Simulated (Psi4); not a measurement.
# C4F6 (SMILES FC(F)=C(F)C(F)=C(F)F) at B2PLYP/def2-SVP (density fitting for correlation), part 2 of 2

Psi4 1.11.

## Step 3: The doublet cation, same level

c4f6.inp

```
memory 2.2 GB

molecule {
  1 2
  F
  C 1 R2
  F 2 R3 1 A3
  C 2 R4 1 A4 3 D4
  F 4 R5 2 A5 1 D5
  C 4 R6 2 A6 1 D6
  F 6 R7 4 A7 2 D7
  C 6 R8 7 A8 4 D8
  F 8 R9 6 A9 7 D9
  F 8 R10 9 A10 6 D10

  R2 = 1.304684
  R3 = 1.305356
  A3 = 112.32866
  R4 = 1.330511
  A4 = 123.67031
  D4 = 179.26539
  R5 = 1.337332
  A5 = 118.08758
  D5 = 3.42678
  R6 = 1.448645
  A6 = 125.05458
  D6 = -174.60949
  R7 = 1.337337
  A7 = 116.83114
  D7 = 32.77256
  R8 = 1.330504
  A8 = 118.08561
  D8 = -178.19974
  R9 = 1.305364
  A9 = 123.99728
  D9 = -177.39507
  R10 = 1.304674
  A10 = 112.32817
  D10 = 179.25987
  symmetry c1
  no_reorient
  no_com
}

set {
  reference            uks
  puream               true
  e_convergence        1e-09
  d_convergence        1e-08
  scf_type             pk
  dft_radial_points    99
  dft_spherical_points 590
  num_frozen_docc      10
  maxiter              100
}

energy_value, wavefunction = energy("b2plyp/def2-SVP", return_wfn=True)
```

Run with:

```console
$ psi4 c4f6.inp c4f6.out -n 1
```

c4f6.out:

```text
Psi4 1.11 release

   => Loading Basis Set <=

    Name: DEF2-SVP
    Role: ORBITAL
    Keyword: BASIS

         ---------------------------------------------------------
                                   SCF
                              UKS Reference
                        1 Threads,   2098 MiB Core
         ---------------------------------------------------------

  ==> Geometry <==

    Molecular point group: c1
    Full point group: C1

    Geometry (in Angstrom), charge = 1, multiplicity = 2:

       Center              X                  Y                   Z               Mass
    ------------   -----------------  -----------------  -----------------  -----------------
         F            0.087208929561    -1.075153118442    -2.777740845645    18.998403162730
         C            0.087208929561    -1.075153118442    -1.473056845645    12.000000000000
         F            0.087208929561    -2.282633257131    -0.977127413761    18.998403162730
         C            0.101405719457     0.032062371929    -0.735403925798    12.000000000000
         F            0.045979255096     1.209830768565    -1.366471583945    18.998403162730
         C            0.213287057206     0.068534493274     0.708453645659    12.000000000000
         F            0.944693807740    -0.893186004938     1.281697136821    18.998403162730
         C           -0.322249066758     1.000020834682     1.493167064504    12.000000000000
         F           -1.094396703002     1.960755887794     1.063339938718    18.998403162730
         F           -0.121005377500     1.064301478823     2.780623169619    18.998403162730

  Running in c1 symmetry.

  Rotational constants: A =      0.07974  B =      0.02798  C =      0.02190 [cm^-1]
  Rotational constants: A =   2390.50673  B =    838.80941  C =    656.54166 [MHz]
  Nuclear repulsion =  564.449344979433818

  Charge       = 1
  Multiplicity = 2
  Electrons    = 77
  Nalpha       = 39
  Nbeta        = 38

  ==> Algorithm <==

  SCF Algorithm Type is PK.
  DIIS enabled.
  MOM disabled.
  Fractional occupation disabled.
  Guess Type is SAD.
  Energy threshold   = 1.00e-09
  Density threshold  = 1.00e-08
  Integral threshold = 1.00e-12

  ==> Primary Basis <==

  Basis Set: DEF2-SVP
    Blend: DEF2-SVP
    Number of shells: 60
    Number of basis functions: 140
    Number of Cartesian functions: 150
    Spherical Harmonics?: true
    Max angular momentum: 2

  ==> DFT Potential <==

   => LibXC <=

    Version 7.1.2

   => Composite Functional: B2PLYP <=

    B2PLYP Double Hybrid Exchange-Correlation Functional

    Deriv               =              1
    GGA                 =           TRUE
    Meta                =          FALSE

    Exchange Hybrid     =           TRUE
    MP2 Hybrid          =           TRUE

   => Exchange Functionals <=

    0.4700     XC_GGA_X_B88

   => Exact (HF) Exchange <=

    0.5300               HF

   => Correlation Functionals <=

    0.7300     XC_GGA_C_LYP

   => MP2 Correlation <=

    0.2700       MP2

   => LibXC Density Thresholds  <==

    XC_GGA_C_LYP:  1.00E-14
    XC_GGA_X_B88:  1.00E-15

   => Molecular Quadrature <=

    Radial Scheme          =       TREUTLER
    Pruning Scheme         =           NONE
    Nuclear Scheme         =       TREUTLER

    Blocking Scheme        =         OCTREE
    BS radius alpha        =              1
    Pruning alpha          =              1
    Radial Points          =             99
    Spherical Points       =            590
    Total Points           =         548540
    Total Blocks           =           3877
    Max Points             =            256
    Max Functions          =            125
    Weights Tolerance      =       1.00E-15

  ==> Integral Setup <==

  Using in-core PK algorithm.
   Calculation information:
      Number of atoms:                  10
      Number of AO shells:              60
      Number of primitives:            120
      Number of atomic orbitals:       150
      Number of basis functions:       140

      Integral cutoff                 1.00e-12
      Number of threads:                 1

  Performing in-core PK
  Using 97426770 doubles for integral storage.
  We computed 1119608 shell quartets total.
  Whereas there are 1675365 unique shell quartets.

  ==> DiskJK: Disk-Based J/K Matrices <==

    J tasked:                  Yes
    K tasked:                  Yes
    wK tasked:                  No
    Memory [MiB]:             1416
    Schwarz Cutoff:          1E-12

  Cached 10.0% of DFT collocation blocks in 0.139 [GiB].

  Minimum eigenvalue in the overlap matrix is 1.3837794752E-03.
  Reciprocal condition number of the overlap matrix is 2.8486694905E-04.
    Using symmetric orthogonalization.

  ==> Pre-Iterations <==

  SCF Guess: Superposition of Atomic Densities via on-the-fly atomic UHF (no occupation information).

   -------------------------
    Irrep   Nso     Nmo
   -------------------------
     A        140     140
   -------------------------
    Total     140     140
   -------------------------

  ==> Iterations <==

                        Total Energy        Delta E     RMS |[F,P]|

   @UKS iter SAD:  -749.42073994586190   -7.49421e+02   0.00000e+00
   @UKS iter   1:  -749.25100711016535    1.69733e-01   3.66412e-03 ADIIS/DIIS
   @UKS iter   2:  -749.26589736548260   -1.48903e-02   3.53414e-03 ADIIS/DIIS
   @UKS iter   3:  -749.34805328032439   -8.21559e-02   4.98939e-04 ADIIS/DIIS
   @UKS iter   4:  -749.34982743303772   -1.77415e-03   1.59360e-04 ADIIS/DIIS
   @UKS iter   5:  -749.35017206024304   -3.44627e-04   7.00320e-05 DIIS
   @UKS iter   6:  -749.35028711132566   -1.15051e-04   2.69117e-05 DIIS
   @UKS iter   7:  -749.35032505936044   -3.79480e-05   1.81295e-05 DIIS
   @UKS iter   8:  -749.35033951024320   -1.44509e-05   7.36361e-06 DIIS
   @UKS iter   9:  -749.35034138710012   -1.87686e-06   2.10290e-06 DIIS
   @UKS iter  10:  -749.35034149318858   -1.06088e-07   9.13271e-07 DIIS
   @UKS iter  11:  -749.35034150145884   -8.27026e-09   3.36608e-07 DIIS
   @UKS iter  12:  -749.35034150344609   -1.98725e-09   9.64831e-08 DIIS
   @UKS iter  13:  -749.35034150372235   -2.76259e-10   2.31386e-08 DIIS
   @UKS iter  14:  -749.35034150373463   -1.22782e-11   1.11111e-08 DIIS
   @UKS iter  15:  -749.35034150373622   -1.59162e-12   5.46627e-09 DIIS
  Energy and wave function converged.

  ==> Post-Iterations <==

   Electrons on quadrature grid:
      Nalpha   =   39.0000003580 ; deviation = 3.580e-07
      Nbeta    =   38.0000002871 ; deviation = 2.871e-07
      Ntotal   =   77.0000006451 ; deviation = 6.451e-07

   @Spin Contamination Metric:   2.419055166E-02
   @S^2 Expected:                7.500000000E-01
   @S^2 Observed:                7.741905517E-01
   @S   Expected:                5.000000000E-01
   @S   Observed:                5.000000000E-01

    Orbital Energies [Eh]
    ---------------------

    Alpha Occupied:

       1A    -25.666344     2A    -25.666299     3A    -25.661983
       4A    -25.661982     5A    -25.636367     6A    -25.636363
       7A    -11.112857     8A    -11.112829     9A    -11.025071
      10A    -11.024602    11A     -1.710325    12A     -1.709176
      13A     -1.646566    14A     -1.644324    15A     -1.638992
      16A     -1.631403    17A     -1.232677    18A     -1.179001
      19A     -1.028501    20A     -0.987230    21A     -0.962097
      22A     -0.942443    23A     -0.927275    24A     -0.908830
      25A     -0.903102    26A     -0.894806    27A     -0.866556
      28A     -0.827014    29A     -0.811516    30A     -0.807337
      31A     -0.806464    32A     -0.802653    33A     -0.802236
      34A     -0.782550    35A     -0.776218    36A     -0.774183
      37A     -0.731547    38A     -0.631608    39A     -0.566336

    Alpha Virtual:

      40A     -0.246353    41A     -0.164895    42A     -0.099957
      43A     -0.046769    44A     -0.033478    45A     -0.033145
      46A      0.034961    47A      0.083954    48A      0.174176
      49A      0.236902    50A      0.237275    51A      0.247107
      52A      0.275373    53A      0.287551    54A      0.292634
      55A      0.315352    56A      0.336307    57A      0.347971
      58A      0.360779    59A      0.419239    60A      0.438356
      61A      0.445562    62A      0.456312    63A      0.551537
      64A      0.555958    65A      0.620085    66A      0.655691
      67A      0.984385    68A      0.991631    69A      1.005762
      70A      1.005826    71A      1.026528    72A      1.044393
      73A      1.044955    74A      1.063563    75A      1.118857
      76A      1.129500    77A      1.186234    78A      1.212372
      79A      1.225727    80A      1.256405    81A      1.273984
      82A      1.283189    83A      1.295412    84A      1.318596
      85A      1.327128    86A      1.354705    87A      1.419144
      88A      1.429776    89A      1.484359    90A      1.537318
      91A      1.596260    92A      1.600278    93A      1.663602
      94A      1.682629    95A      1.743273    96A      1.747223
      97A      1.765335    98A      1.812494    99A      1.827211
     100A      1.840162   101A      1.895914   102A      1.910889
     103A      1.961929   104A      2.043861   105A      2.045937
     106A      2.204227   107A      2.245737   108A      2.331731
     109A      2.484348   110A      2.556464   111A      2.929632
     112A      2.930525   113A      2.937405   114A      2.938410
     115A      2.952135   116A      2.966870   117A      2.969512
     118A      2.971976   119A      2.981169   120A      2.993348
     121A      3.007579   122A      3.017250   123A      3.087837
     124A      3.098684   125A      3.173723   126A      3.180270
     127A      3.229356   128A      3.232966   129A      3.298957
     130A      3.305921   131A      3.353707   132A      3.360395
     133A      3.571240   134A      3.603231   135A      3.683393
     136A      3.731192   137A      3.750346   138A      3.780801
     139A      3.915659   140A      3.939976

    Beta Occupied:

       1A    -25.663890     2A    -25.663845     3A    -25.659309
       4A    -25.659308     5A    -25.634886     6A    -25.634881
       7A    -11.106335     8A    -11.106306     9A    -11.022911
      10A    -11.022377    11A     -1.703862    12A     -1.702739
      13A     -1.641633    14A     -1.639778    15A     -1.634174
      16A     -1.626987    17A     -1.216586    18A     -1.154977
      19A     -1.021938    20A     -0.982893    21A     -0.958449
      22A     -0.939066    23A     -0.923371    24A     -0.905549
      25A     -0.875044    26A     -0.866130    27A     -0.865658
      28A     -0.812088    29A     -0.805729    30A     -0.803760
      31A     -0.796752    32A     -0.781803    33A     -0.779600
      34A     -0.777975    35A     -0.773292    36A     -0.771899
      37A     -0.728284    38A     -0.583375

    Beta Virtual:

      39A     -0.381863    40A     -0.192395    41A     -0.146578
      42A     -0.071086    43A     -0.038374    44A     -0.022412
      45A     -0.019392    46A      0.045177    47A      0.089142
      48A      0.181855    49A      0.241723    50A      0.242738
      51A      0.263636    52A      0.282685    53A      0.293018
      54A      0.312394    55A      0.318313    56A      0.342276
      57A      0.352218    58A      0.364766    59A      0.430734
      60A      0.444065    61A      0.449471    62A      0.461530
      63A      0.554339    64A      0.563370    65A      0.624184
      66A      0.658148    67A      0.991718    68A      0.995189
      69A      1.007547    70A      1.009416    71A      1.037265
      72A      1.052291    73A      1.055529    74A      1.076908
      75A      1.121961    76A      1.132990    77A      1.188666
      78A      1.214417    79A      1.228591    80A      1.262231
      81A      1.279870    82A      1.288908    83A      1.302388
      84A      1.323374    85A      1.334371    86A      1.360442
      87A      1.427100    88A      1.446846    89A      1.495399
      90A      1.547904    91A      1.598503    92A      1.604447
      93A      1.679318    94A      1.691784    95A      1.745710
      96A      1.753031    97A      1.771242    98A      1.821346
      99A      1.828815   100A      1.850817   101A      1.898228
     102A      1.913642   103A      1.976971   104A      2.051127
     105A      2.056857   106A      2.215744   107A      2.249837
     108A      2.337555   109A      2.486879   110A      2.558480
     111A      2.935086   112A      2.935986   113A      2.943331
     114A      2.944341   115A      2.957483   116A      2.971598
     117A      2.973123   118A      2.977403   119A      2.986121
     120A      2.997065   121A      3.010924   122A      3.021094
     123A      3.089782   124A      3.100616   125A      3.179963
     126A      3.186049   127A      3.236705   128A      3.240497
     129A      3.306490   130A      3.314011   131A      3.355102
     132A      3.362034   133A      3.573340   134A      3.605377
     135A      3.685772   136A      3.733600   137A      3.752803
     138A      3.782931   139A      3.917873   140A      3.942079

    Final Occupation by Irrep:
              A
    DOCC [    38 ]
    SOCC [     1 ]
    NA   [    39 ]
    NB   [    38 ]

  @UKS Final Energy:  -749.35034150373622

   => Energetics <=

    Nuclear Repulsion Energy =            564.4493449794338176
    One-Electron Energy =               -2143.3170209031081868
    Two-Electron Energy =                 869.7114168659811639
    DFT Exchange-Correlation Energy =     -40.1940824460430690
    Empirical Dispersion Energy =           0.0000000000000000
    VV10 Nonlocal Energy =                  0.0000000000000000
    Total Energy =                       -749.3503415037362174

  UHF NO Occupations:
  HONO-2 :   37  A 1.9998217
  HONO-1 :   38  A 1.9886761
  HONO-0 :   39  A 1.0000000
  LUNO+0 :   40  A 0.0113239
  LUNO+1 :   41  A 0.0001783
  LUNO+2 :   42  A 0.0001677
  LUNO+3 :   43  A 0.0001294

Computation Completed

Properties will be evaluated at   0.000000,   0.000000,   0.000000 [a0]

Properties computed using the SCF density matrix

 Multipole Moments:

 ------------------------------------------------------------------------------------
     Multipole            Electronic (a.u.)      Nuclear  (a.u.)        Total (a.u.)
 ------------------------------------------------------------------------------------

 L = 1.  Multiply by 2.5417464519 to convert [e a0] to [Debye]
 Dipole X            :         -0.1899265            0.0474612           -0.1424652
 Dipole Y            :         -0.0607198            0.0151731           -0.0455467
 Dipole Z            :          0.0162433           -0.0040757            0.0121676
 Magnitude           :                                                    0.1500630

 ------------------------------------------------------------------------------------

	total time  =         41 seconds =       0.68 minutes

   => Loading Basis Set <=

    Name: (DEF2-SVP AUX)
    Role: RIFIT
    Keyword: DF_BASIS_MP2

	 --------------------------------------------------------
	                          DF-MP2
	      2nd-Order Density-Fitted Moller-Plesset Theory
	              UMP2 Wavefunction,   1 Threads

	 --------------------------------------------------------

	 --------------------------------------------------------
	                 NBF =   140, NAUX =   480
	 --------------------------------------------------------
	   CLASS    FOCC     OCC    AOCC    AVIR     VIR    FVIR
	   ALPHA      10      39      29     101     101       0
	    BETA      10      38      28     102     102       0
	 --------------------------------------------------------

	-----------------------------------------------------------
	 ==================> DF-MP2 Energies <====================
	-----------------------------------------------------------
	 Reference Energy          =    -749.3503415037362174 [Eh]
	 Singles Energy            =      -0.0000000000000000 [Eh]
	 Same-Spin Energy          =      -0.5450848468712117 [Eh]
	 Opposite-Spin Energy      =      -1.3847836493706216 [Eh]
	 Correlation Energy        =      -1.9298684962418333 [Eh]
	 Total Energy              =    -751.2802099999780694 [Eh]
	-----------------------------------------------------------
	 ================> DF-SCS-MP2 Energies <==================
	-----------------------------------------------------------
	 SCS Same-Spin Scale       =       0.3333333333333333 [-]
	 SCS Opposite-Spin Scale   =       1.2000000000000000 [-]
	 SCS Same-Spin Energy      =      -0.1816949489570706 [Eh]
	 SCS Opposite-Spin Energy  =      -1.6617403792447458 [Eh]
	 SCS Correlation Energy    =      -1.8434353282018163 [Eh]
	 SCS Total Energy          =    -751.1937768319380666 [Eh]
	-----------------------------------------------------------

    B2PLYP Energy Summary
    ---------------------
    DFT Reference Energy                  =  -749.3503415037362174
    Scaled MP2 Correlation                =    -0.5210644939852951
    @Final double-hybrid DFT total energy =  -749.8714059977214674

	total time  =          0 seconds =       0.00 minutes

    Psi4 run time: 0:00:41.25
```

It took 42 s on 1 thread of Intel Xeon 6975P-C (Granite Rapids), shared host; peak memory 1.1 GiB.

## Step 4: Summary of results

This closing draws on all 2 parts.

Level: B2PLYP/def2-SVP (density fitting for correlation), 10 core orbitals frozen.

| quantity | value |
| --- | --- |
| singlet C4F6: total energy | -750.21083 Eh |
| singlet C4F6: HOMO energy (SCF part's orbitals) | -8.20 eV |
| singlet C4F6: LUMO energy (SCF part's orbitals) | 0.39 eV |
| singlet C4F6: HOMO–LUMO gap (SCF part's orbitals) | 8.59 eV |
| doublet cation: total energy | -749.87141 Eh |
| doublet cation: HOMO energy (SCF part's orbitals) (highest over α and β) | -15.41 eV |
| doublet cation: LUMO energy (SCF part's orbitals) (lowest over α and β) | -10.39 eV |
| doublet cation: ⟨S²⟩ | 0.774 |
| vertical ionisation energy (to the doublet cation) | 9.236 eV |

What this shows: The vertical ionisation energy comes to 9.24 eV (213 kcal/mol). The negative HOMO energy of the first species, 8.20 eV, lies 1.04 eV below that difference.
